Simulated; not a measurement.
# Sr2Al: a trial structure relaxed

Where does this trial cell of Sr2Al go when cell and atoms are let free?

Computed with an electronic-structure code (DFT PBE, scalar-relativistic, plane waves, PAW, unless a step's input says otherwise).

1 further run of the same task is left out (it didn't finish).

**1. The structure to begin with**

The structure is cubic, space group Pn-3m (No. 224). Conventional cell: a = 5.618 Å, b = 5.618 Å, c = 5.618 Å, α = 90.00°, β = 90.00°, γ = 90.00°. Sr (site symmetry -3m) is surrounded by 2 Al at 2.43 Å. Al (site symmetry -43m) has 4 Sr at 2.43 Å as nearest neighbours.

As a file:

```cif
data_structure
_symmetry_space_group_name_H-M 'P 1'
_symmetry_Int_Tables_number 1
_cell_length_a 5.6178
_cell_length_b 5.6178
_cell_length_c 5.6178
_cell_angle_alpha 90.000
_cell_angle_beta 90.000
_cell_angle_gamma 90.000
_cell_volume 177.29
loop_
_atom_site_label
_atom_site_type_symbol
_atom_site_fract_x
_atom_site_fract_y
_atom_site_fract_z
_atom_site_occupancy
Sr1 Sr 0.75000 0.75000 0.75000 1
Sr2 Sr 0.25000 0.25000 0.75000 1
Sr3 Sr 0.25000 0.75000 0.25000 1
Sr4 Sr 0.75000 0.25000 0.25000 1
Al1 Al 0.00000 0.00000 0.00000 1
Al2 Al 0.50000 0.50000 0.50000 1
```

A structure generator made this guess: random cell by space group and Wyckoff sites (Pn-3m, No. 224). Its size is a rough estimate.

**2. A first look at the guess**

input.yaml

```yaml
crystal:
  lattice:
    - [5.61775758, 0.0, 0.0]
    - [0.0, 5.61775758, 0.0]
    - [0.0, 0.0, 5.61775758]
  atoms:
    - { symbol: Sr, position: [0.75, 0.75, 0.75] }
    - { symbol: Sr, position: [0.25, 0.25, 0.75] }
    - { symbol: Sr, position: [0.25, 0.75, 0.25] }
    - { symbol: Sr, position: [0.75, 0.25, 0.25] }
    - { symbol: Al, position: [0.0, 0.0, 0.0] }
    - { symbol: Al, position: [0.5, 0.5, 0.5] }
basis:
  ecutwfc: 420
kpoints:
  mp_grid: { grid: [4, 4, 4] }
hamiltonian:
  xc: pbe
scf:
  occupations: { method: gaussian, width: 0.1 }
  lower_state_search: "off"
output:
  forces: true
  stress: true
  eigenvalues: true
```

Run with:

```sh
$ dft run input.yaml --threads 1 --pin off --max-ram 2560MiB --backend cpu --events-out ev --progress --plain --runs-dir out
```

Output, cut to the lines that bear on the results:

```text
[...]
SCF converged after 7 iterations
Free energy (F): -15240.101303 eV
[...]
E sigma→0 (E₀):  -15240.077888 eV
Entropy (-TS):   -0.046832 eV (-7.805 meV/atom)
Fermi energy:    7.992851 eV
[...]
--- Forces (eV/Å), atoms counted from 1 ---
  atom   1  Sr    -0.00000000    -0.00000000    -0.00000000
  atom   2  Sr    -0.00000000     0.00000000     0.00000000
  atom   3  Sr    -0.00000000     0.00000000    -0.00000000
  atom   4  Sr     0.00000000     0.00000000     0.00000000
  atom   5  Al     0.00000000     0.00000000    -0.00000000
  atom   6  Al     0.00000000     0.00000000     0.00000000
[...]
--- Stress (GPa, compression-positive) ---
       25.813232       0.000000       0.000000
        0.000000      25.813232       0.000000
        0.000000       0.000000      25.813232
  P = ⅓ Tr σ = 25.8132 GPa (258.132 kbar)
--- Band table (eV; the first three rows and the last of 10) ---
[...]
```

Run time: 3.3 s. Hardware: 1 thread of Arm Neoverse V1, shared host; peak memory 0.36 GiB.

The probe gives pressure 25.8 GPa, largest force 0.00 eV/Å, gap on this mesh none (metal). A cheap, loose relaxation comes first.

(Continued in part 2 of 3.)
